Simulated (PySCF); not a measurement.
**The bond of MgAt+, level by level**

The task here is to estimate one member of a computed series from the others.

Method: Mg aug-cc-pVDZ, At aug-cc-pVDZ-PP with ECP60, scalar-relativistic core potentials; program: PySCF 2.14.0.

The first run:

The job is set up so:

```json
{
 "atoms": "Mg, At",
 "charge": "1",
 "basis": "Mg aug-cc-pVDZ, At aug-cc-pVDZ-PP with ECP60",
 "Hamiltonian": "scalar-relativistic core potentials",
 "basis functions": "59",
 "electrons treated": "36",
 "masses in u": "23.9850, 209.9871",
 "levels": "PBE0, PBE, r²SCAN, PW91, BLYP, BP86, ωB97X, HF, MP2, SCS-MP2, CCSD, CCSD(T)",
 "grid": "80 radial by 434 angular points",
 "occupations": "held fixed by the projection of orbital angular momentum",
 "dissociation limit": "Mg+ + At, each in its ground configuration",
 "starting distance in angstrom": "2.880",
 "values of 2S to try": "0, 2"
}
```

Among the steps run: Input; PBE0 along the bond; Other states along the same grid; PBE (GGA); r²SCAN; PW91 (GGA); BLYP (GGA); BP86; ωB97X (range-separated hybrid); RHF (mean field); Correlated methods on the Hartree–Fock reference.

One table of the session follows, with a row left open; its other results are not shown here.

Energy (eV) from each level's lowest point:

| R (Å) | RHF | RHF-MP2 | RHF-SCS-MP2 | RHF-CCSD | RHF-CCSD(T) |
| --- | --- | --- | --- | --- | --- |
| 2.203 | 1.011 | 1.040 | 1.048 | n/a | n/a |
| 2.305 | 0.457 | 0.474 | 0.481 | 0.482 | 0.489 |
| 2.407 | 0.148 | 0.156 | 0.161 | 0.162 | 0.166 |
| 2.484 | 0.035 | 0.039 | 0.041 | 0.042 | 0.044 |
| 2.561 | 0.000 | 0.000 | 0.000 | 0.000 | 0.000 |
| 2.638 | ? | ? | ? | ? | ? |
| 2.740 | 0.125 | 0.120 | 0.110 | 0.106 | 0.102 |
| 2.868 | 0.324 | 0.316 | 0.297 | 0.287 | 0.280 |
| 3.022 | 0.626 | 0.613 | 0.580 | 0.558 | 0.547 |
| 3.227 | 1.070 | 1.043 | 0.986 | n/a | n/a |

**Question.** Estimate the row for R (Å) = 2.638.

Worked estimate for «RHF». A straight line through the neighbours (2.561, 0.000) and (2.740, 0.125) gives 0.000 + (0.125 − 0.000) × (2.638 − 2.561) / (2.740 − 2.561) = 0.054; a parabola fitted to 4 rows on both sides gives 0.030.

**Answer.** RHF: 0.024; RHF-MP2: 0.022; RHF-SCS-MP2: 0.018; RHF-CCSD: 0.017; RHF-CCSD(T): 0.015. In «RHF» the line misses by +0.030 and the parabola by +0.006.

State 2 has its PBE0 minimum 1.32 eV higher. The other levels ran on the lowest alone.
